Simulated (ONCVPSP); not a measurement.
# An ONCV potential for Cu, from input to tests

Task: generate the file, and judge it by its errors in other configurations, its logarithmic derivatives, its ghosts and its cutoff.

Program: ONCVPSP 4.0.1.1 (patched build). Reference atom: PBE, scalar-relativistic, spherical and spin-unpolarised. All values are calculated.

### Step 1. The atom and the settings

The settings as typed:

- element: copper (Cu, Z = 29)
- type: optimised norm-conserving Vanderbilt (ONCV)
- frozen core: [Ne] 3s2
- valence charge: 17
- reference configuration: 3p6 3d10 4s1
- partial waves: 4s: rc 2.10 bohr, ncon 3, nbas 7, qcut 3.6 1/bohr, 2 projectors, debl 3.3 Ha; 3p: rc 0.75 bohr, ncon 3, nbas 8, qcut 9.6 1/bohr, 2 projectors, debl 0.5 Ha; 3d: rc 1.25 bohr, ncon 4, nbas 9, qcut 12.7 1/bohr, 2 projectors, debl 2.3 Ha
- local potential: polynomial inside 0.65 bohr (lpopt 5, dvloc0 0 Ha)
- core correction: polynomial model core, fcfact 0.7

The outer shells as boxes (Hund's rule for the drawing; the calculation is spin-unpolarised):

```
[Ne] core
3s [↑↓]
3p [↑↓][↑↓][↑↓]
3d [↑↓][↑↓][↑↓][↑↓][↑↓]
4s [↑ ]
```

### Step 2. The generation run

Input file Cu.dat:

```
# ATOM AND REFERENCE CONFIGURATION
# atsym  z   nc   nv     iexc    psfile
  Cu 29.00    4    3        4      upf
#
#   n    l    f
    1    0    2.00
    2    0    2.00
    2    1    6.00
    3    0    2.00
    3    1    6.00
    3    2   10.00
    4    0    1.00
#
# PSEUDOPOTENTIAL AND OPTIMIZATION
# lmax
    2
#
#   l,   rc,      ep,       ncon, nbas, qcut
    0    2.10    0.00    3    7    3.60
    1    0.75    0.00    3    8    9.60
    2    1.25    0.00    4    9   12.70
#
# LOCAL POTENTIAL
# lloc, lpopt,  rc(5),   dvloc0
    4    5    0.65    0.00
#
# VANDERBILT-KLEINMAN-BYLANDER PROJECTORs
# l, nproj, debl
    0    2    3.30
    1    2    0.50
    2    2    2.30
#
# MODEL CORE CHARGE
# icmod, fcfact, rcfact
    1    0.70    0.00
#
# LOG DERIVATIVE ANALYSIS
# epsh1, epsh2, depsh
   -4.00    5.00    0.02
#
# OUTPUT GRID
# rlmax, drl
    6.00    0.01
#
# TEST CONFIGURATIONS
# ncnf
    4
# nvcnf
#   n    l    f
    3
    3    1    6.00
    3    2   10.00
    4    0    0.00
#
    3
    3    1    6.00
    3    2    9.00
    4    0    0.00
#
    3
    3    1    6.00
    3    2    8.00
    4    0    0.00
#
    4
    3    1    6.00
    3    2   10.00
    4    0    0.00
    4    1    1.00
#
```

Run with:

```bash
oncvpsp.x < Cu.dat > Cu.out
```

What the program wrote to Cu.out (without the consistency checks and plot data):

```text
ONCVPSP  (Optimized Norm-Conservinng Vanderbilt PSeudopotential)
scalar-relativistic version 4.0.1.1, modified

#   n    l    f        energy (Ha)
    1    0    2.00    -3.2527452E+02
    2    0    2.00    -3.9045224E+01
    2    1    6.00    -3.3698282E+01
    3    0    2.00    -4.2152924E+00
    3    1    6.00    -2.6512387E+00
    3    2   10.00    -1.8516466E-01
    4    0    1.00    -1.6941097E-01

Reference configufation results
  iterations    31
  all-electron total energy (Ha)   -1.65484922D+03

Begin loop to  construct optimized pseudo wave functions
and semi-local pseudopoentials for all angular momenta

   Wellstate for l =  0  n =  6
     eigenvalue =   3.1306
     asymptotic potential =   3.6306
     half-point radius =  3.4330

Calculating optimized projector #   1

 for l=   0

    Fraction of norm inside rc  0.269248
    Optimizing pswf for qcut=   3.60 a_B^-1,  ecut=   6.48 Ha
    Residual kinetic energy error=  1.06D-04 Ha

    Energy error per electron        Cutoff
         Ha          eV             Ha
         0.01000     0.27211        2.91
         0.00100     0.02721        4.84
         0.00010     0.00272        7.06
         0.00001     0.00027       28.62

Calculating optimized projector #   2

 for l=   0

    Fraction of norm inside rc  0.148933
    Optimizing pswf for qcut=   3.60 a_B^-1,  ecut=   6.48 Ha
    Residual kinetic energy error=  3.21D-02 Ha

    Energy error per electron        Cutoff
         Ha          eV             Ha
         0.01000     0.27211        7.77
         0.00100     0.02721       22.14
         0.00010     0.00272       42.17
         0.00001     0.00027       68.61

WARNING wellstate: negative energy specified for n= 4 l=  1
WARNING scattering state with energy  0.25000000
WARNING will be used for the first projector

   Wellstate for l =  1  n =  4
     eigenvalue =   0.2500
     asymptotic potential =   0.7500
     half-point radius =  3.6253

Calculating optimized projector #   1

 for l=   1

    Fraction of norm inside rc  0.561311
    Optimizing pswf for qcut=   9.57 a_B^-1,  ecut=  45.82 Ha
    Residual kinetic energy error=  4.89D-04 Ha

    Energy error per electron        Cutoff
         Ha          eV             Ha
         0.01000     0.27211       33.89
         0.00100     0.02721       42.54
         0.00010     0.00272      233.73
         0.00001     0.00027      527.28

Calculating optimized projector #   2

 for l=   1

    Fraction of norm inside rc  0.029806
    Optimizing pswf for qcut=   9.57 a_B^-1,  ecut=  45.82 Ha
    Residual kinetic energy error=  5.21D-05 Ha

    Energy error per electron        Cutoff
         Ha          eV             Ha
         0.01000     0.27211       24.75
         0.00100     0.02721       34.52
         0.00010     0.00272       43.10
         0.00001     0.00027      113.37

   Wellstate for l =  2  n =  5
     eigenvalue =   2.1148
     asymptotic potential =   2.6148
     half-point radius =  3.4961

Calculating optimized projector #   1

 for l=   2

    Fraction of norm inside rc  0.727736
    Optimizing pswf for qcut=  12.69 a_B^-1,  ecut=  80.47 Ha
    Residual kinetic energy error=  1.93D-05 Ha

    Energy error per electron        Cutoff
         Ha          eV             Ha
         0.01000     0.27211       54.11
         0.00100     0.02721       63.70
         0.00010     0.00272       71.79
         0.00001     0.00027      243.86

Calculating optimized projector #   2

 for l=   2

    Fraction of norm inside rc  0.063748
    Optimizing pswf for qcut=  12.69 a_B^-1,  ecut=  80.47 Ha
    Residual kinetic energy error=  6.11D-06 Ha

    Energy error per electron        Cutoff
         Ha          eV             Ha
         0.01000     0.27211       50.64
         0.00100     0.02721       62.48
         0.00010     0.00272       71.51
         0.00001     0.00027       79.20

Construct Vanderbilt / Kleinmman-Bylander projectors

B matrix Hermiticity error, ll=   0
   1   2   -1.3601E-04

  Orthonormal projector coefficients  1.2904E+01  1.0029E+00

B matrix Hermiticity error, ll=   1
   1   2    3.5253E-04

  Orthonormal projector coefficients  1.4183E+01  2.6803E+00

B matrix Hermiticity error, ll=   2
   1   2   -2.3571E-04

  Orthonormal projector coefficients -6.0927E+00 -4.2414E+00

Model core correction analysis
  based on d2Exc/dn_idn_j

d2excae - all-electron derivatives

   -3.848490D-02   -2.724121D-02   -1.787255D-03
   -2.725859D-02   -2.418476D-02   -3.948734D-03
   -1.883304D-03   -4.456627D-03   -5.569295D-03

d2excps - pseudofunction derivatives with no core correction

   -4.390858D-02   -3.211023D-02   -1.461989D-03
   -3.212807D-02   -2.738701D-02   -3.954356D-03
   -1.560112D-03   -4.473348D-03   -5.622050D-03

rms 2nd derivative error    3.114540E-03

Polynomial model core charge

d2excps - pseudofunction derivatives with core correction

   -3.729403D-02   -2.872264D-02   -1.414081D-03
   -2.873993D-02   -2.509031D-02   -3.864884D-03
   -1.510096D-03   -4.372689D-03   -5.519109D-03

rms 2nd derivative error    8.770083E-04

Pseudoatom total energy -147.866579

Diagnostic tests using Vanderbilt-Kleinman-Bylander pseudopotentials
  1 or more projectors used as specified by nproj input data

   l    rcore       rmatch      e in        delta e   norm test  slope test

   0   2.1058055   2.1697423  -0.1694110   0.0000125   1.0000459   0.9992371
   0   2.1058055   2.1697423   3.1305890   0.0001879   1.0001465   1.0001465

   1   0.7526024   0.7754530  -2.6512387   0.0000862   1.0002276   1.0004264
   1   0.7526024   0.7754530   0.2500000   0.0002863   1.0005334   1.0005334

   2   1.2513936   1.2893886  -0.1851647  -0.0000041   1.0001262   1.0001328
   2   1.2513936   1.2893886   2.1148353   0.0000312   1.0003059   1.0003059

 Testing for bound ghosts
   n   l    E NL Schr. Eq   E Basis Diag.   E Cutoff

       0                       -9.632363     42.02  WARNING - GHOST(-)
   1   0       -0.169398       -0.159062     42.02

   2   1       -2.651153       -2.642229    532.94

   3   2       -0.185169       -0.177260    283.02

 Testing for highly-localized positive-energy ghosts
       l    <radius>/rc     E Basis Diag.   E Cutoff

       0        0.946136        6.171383     42.02  WARNING - GHOST(+)

Test configuration 0

   n   l     f        eae           eps        diff
   1   0  2.0000 -325.27451999
   2   0  2.0000  -39.04522397
   2   1  6.0000  -33.69828223
   3   0  2.0000   -4.21529237
   3   1  6.0000   -2.65123870   -2.65115253    8.62D-05
   3   2 10.0000   -0.18516466   -0.18516879   -4.12D-06
   4   0  1.0000   -0.16941097   -0.16939844    1.25D-05

    Total energies and differences
      AE_ref= -1.65484922D+03  AE_tst= -1.65484922D+03  dif=  0.00D+00
      PS_ref= -1.47866579D+02  PS_tst= -1.47866579D+02  dif= -1.19D-12
      PSP excitation error=  1.19D-12

Test configuration 1

   n   l     f        eae           eps        diff
   1   0  2.0000 -325.59186900
   2   0  2.0000  -39.35290449
   2   1  6.0000  -34.00678728
   3   0  2.0000   -4.53200588
   3   1  6.0000   -2.96913099   -2.96699700    2.13D-03
   3   2 10.0000   -0.50194273   -0.50165504    2.88D-04

    Total energies and differences
      AE_ref= -1.65484922D+03  AE_tst= -1.65454971D+03  dif=  3.00D-01
      PS_ref= -1.47866579D+02  PS_tst= -1.47566771D+02  dif=  3.00D-01
      PSP excitation error= -2.95D-04

Test configuration 2

   n   l     f        eae           eps        diff
   1   0  2.0000 -326.21755518
   2   0  2.0000  -39.99094519
   2   1  6.0000  -34.64342349
   3   0  2.0000   -5.15541721
   3   1  6.0000   -3.58743895   -3.58618279    1.26D-03
   3   2  9.0000   -1.08881248   -1.08826405    5.48D-04

    Total energies and differences
      AE_ref= -1.65484922D+03  AE_tst= -1.65376575D+03  dif=  1.08D+00
      PS_ref= -1.47866579D+02  PS_tst= -1.46783174D+02  dif=  1.08D+00
      PSP excitation error=  6.38D-05

Test configuration 3

psatom: WARNING lschvkbb convergence error n,l,iter=   3   2   3
ea(ii),et,emin,emax -1.851688E-01 -2.036857E-01 -2.036857E-01 -2.036857E-01
run_config: WARNING for fully non-local PS atom, stg. 1
 WARNING no output for configuration 4

Test configuration 4

   n   l     f        eae           eps        diff
   1   0  2.0000 -325.35257577
   2   0  2.0000  -39.11764987
   2   1  6.0000  -33.77112875
   3   0  2.0000   -4.29346797
   3   1  6.0000   -2.73003682   -2.72813844    1.90D-03
   3   2 10.0000   -0.26287165   -0.26251728    3.54D-04
   4   1  1.0000   -0.06302347   -0.06304655   -2.31D-05

    Total energies and differences
      AE_ref= -1.65484922D+03  AE_tst= -1.65469714D+03  dif=  1.52D-01
      PS_ref= -1.47866579D+02  PS_tst= -1.47714280D+02  dif=  1.52D-01
      PSP excitation error= -2.16D-04
```

Wall time 4 s (1 thread of Neoverse-V2, shared host).

The projector energies used in the p channel were -2.651, 0.250 Ha; the program set a typed value aside.

All-electron and pseudo partial waves u(r) = r·R(r), from the program's wave files:

| r (bohr) | 4s AE | 4s PS |
| --- | --- | --- |
| 0.105 | 0.0982 | 0.0085 |
| 0.210 | 0.1158 | 0.0186 |
| 0.315 | -0.0609 | 0.0316 |
| 0.420 | -0.2034 | 0.0489 |
| 0.525 | -0.2522 | 0.0714 |
| 0.630 | -0.2230 | 0.0997 |
| 0.735 | -0.1463 | 0.1339 |
| 0.840 | -0.0475 | 0.1735 |
| 0.945 | 0.0568 | 0.2175 |
| 1.050 | 0.1571 | 0.2647 |
| 1.155 | 0.2485 | 0.3134 |
| 1.260 | 0.3289 | 0.3624 |
| 1.365 | 0.3976 | 0.4101 |
| 1.470 | 0.4551 | 0.4555 |
| 1.575 | 0.5022 | 0.4973 |
| 1.680 | 0.5397 | 0.5342 |
| 1.785 | 0.5689 | 0.5650 |
| 1.890 | 0.5905 | 0.5889 |
| 1.995 | 0.6057 | 0.6054 |
| 2.100 | 0.6153 | 0.6152 |
| 2.205 | 0.6200 | 0.6199 |
| 2.310 | 0.6205 | 0.6205 |
| 2.415 | 0.6175 | 0.6174 |
| 2.520 | 0.6114 | 0.6114 |
| 2.625 | 0.6029 | 0.6029 |
| 2.730 | 0.5922 | 0.5922 |

Densities times 4π (e/bohr³); a dash where the program caps the true core:

| r (bohr) | pseudo valence | true core | model core |
| --- | --- | --- | --- |
| 0.105 | 5.314 | – | 667.3 |
| 0.315 | 44.12 | 145.1 | 138 |
| 0.525 | 63.84 | 14.83 | 14.83 |
| 0.735 | 36.49 | 5.696 | 5.696 |
| 0.945 | 13.99 | 1.773 | 1.773 |
| 1.155 | 5.652 | 0.4856 | 0.4856 |
| 1.365 | 2.574 | 0.1267 | 0.1267 |
| 1.575 | 1.297 | 0.03254 | 0.03254 |
| 1.785 | 0.721 | 0.008332 | 0.008332 |
| 1.995 | 0.4345 | 0.002141 | 0.002141 |
| 2.205 | 0.2773 | 0.000554 | 0.000554 |
| 2.415 | 0.1844 | 0.0001441 | 0.0001441 |
| 2.625 | 0.1262 | 3.772e-05 | 3.772e-05 |

### Step 3. The configuration tests of the same run

1 test gave no usable energy difference (3p6 3d8 4s0).

Energies count from the reference configuration 3p6 3d10 4s1; the error is all-electron less pseudo.

| valence configuration | charge | ΔE all-electron (eV) | error AE − PS (meV) |
| --- | --- | --- | --- |
| 3p6 3d10 4s0 | +1 | 8.150 | -8.0 |
| 3p6 3d9 4s0 | +2 | 29.483 | +1.7 |
| 3p6 3d10 4s0 4p1 | 0 | 4.138 | -5.9 |

### Step 4. Scattering by logarithmic derivatives

Taken from the files of the generation run. The phase is arctan(r·R′/R) of the radial function R, unwrapped, with energies in Ha. A pole is an energy at which the radial function vanishes at the test radius. The pseudo phase is shifted by a multiple of π to meet the all-electron one at the reference energy. Levels narrower than the energy grid can be missing from the poles. The last column is the largest difference on the grid between −0.5 and +0.5 Ha.

| channel | radius (bohr) | reference (Ha) | poles AE | poles PS | window around the reference with phases within 0.05 rad (Ha) | largest difference near zero (rad) |
| --- | --- | --- | --- | --- | --- | --- |
| s | 2.13 | -0.17 | 1.51 | 1.50 | below 3.8 | 0.001 |
| p | 0.76 | -2.65 | none | none | the whole range | 0.000 |
| d | 1.27 | -0.19 | 0.75 | 0.75 | the whole range | 0.000 |

Phases (rad) along the scan:

| E (Ha) | s AE | s PS | p AE | p PS |
| --- | --- | --- | --- | --- |
| -3.98 | 1.366 | 1.354 | -0.763 | -0.763 |
| -3.50 | 1.338 | 1.334 | -0.881 | -0.881 |
| -3.02 | 1.310 | 1.307 | -0.980 | -0.980 |
| -2.54 | 1.272 | 1.269 | -1.063 | -1.063 |
| -2.06 | 1.214 | 1.212 | -1.134 | -1.133 |
| -1.58 | 1.117 | 1.115 | -1.193 | -1.193 |
| -1.10 | 0.916 | 0.914 | -1.244 | -1.244 |
| -0.62 | 0.351 | 0.350 | -1.288 | -1.288 |
| -0.14 | -0.738 | -0.738 | -1.326 | -1.326 |
| 0.34 | -1.240 | -1.241 | -1.360 | -1.360 |
| 0.82 | -1.431 | -1.433 | -1.390 | -1.390 |
| 1.30 | -1.536 | -1.537 | -1.417 | -1.417 |
| 1.78 | -1.612 | -1.613 | -1.442 | -1.442 |
| 2.26 | -1.685 | -1.686 | -1.464 | -1.464 |
| 2.74 | -1.777 | -1.778 | -1.484 | -1.484 |
| 3.22 | -1.942 | -1.942 | -1.504 | -1.504 |
| 3.70 | -2.417 | -2.435 | -1.521 | -1.521 |
| 4.18 | -3.732 | -3.829 | -1.538 | -1.538 |
| 4.66 | -4.301 | -4.372 | -1.554 | -1.554 |

### Step 5. Convergence and ghost test

From the same output: the cutoffs (Ha) at which the residual kinetic energy of the hardest occupied pseudo-wave falls to 1 and 0.1 mHa per electron are 64 Ha and 234 Ha.

The program's own ghost test: GHOST(-) flagged for s at -262.1 eV; GHOST(+) flagged for s at 167.9 eV.

Cutoff (Ha) at which the first wave of each channel reaches a given error (Ha per electron):

| error | s | p | d |
| --- | --- | --- | --- |
| 1.0e-02 | 2.9 | 33.9 | 54.1 |
| 3.2e-03 | 3.9 | 38.1 | 59.2 |
| 1.0e-03 | 4.8 | 42.5 | 63.7 |
| 3.2e-04 | 5.6 | 62.4 | 67.6 |
| 1.0e-04 | 7.1 | 233.7 | 71.8 |
| 3.2e-05 | 15.5 | 390.2 | 76.7 |
| 1.0e-05 | 28.6 | 527.3 | 243.9 |

### Step 6. What came out

| quantity | value |
| --- | --- |
| cutoffs for 1 and 0.1 mHa per electron, occupied waves | 64 Ha and 234 Ha |
| bound ghosts | s at -262.11 eV |
| GHOST(+) flags | s at 168 eV |
| largest test error (AE − PS) | -8.0 meV, for 3p6 3d10 4s0 (1 test unsolved) |
| largest phase difference near zero energy, channels read | 0.001 rad |
| rms error of d²Exc/dn², without and with the model core | 3.11 and 0.88 mHa |
| projector energies reset by the program | p: -2.651, 0.250 Ha |

What this shows: It has a bound ghost (s), a state that the atom doesn't have, and that rules the file out. By total energies transferability is good where solved: the largest error is 8.0 meV on 8.2 eV, for 3p6 3d10 4s0. Atomic tests can pass in spite of a ghost, since they solve only for the levels asked. Of the tests 1 gave no usable energy difference, which is a warning in itself. By its cutoff, 64 Ha for the looser tolerance, it is hard. The tighter tolerance needs 234 Ha, and converged work needs a cutoff nearer that. At the looser tolerance the 3d wave is the slowest; 3p needs 43 Ha. Near zero energy the phases of the channels with partial waves agree within 0.001 rad. The program also flags highly localised states, GHOST(+) (s). All of this concerns the isolated atom, not yet a solid.
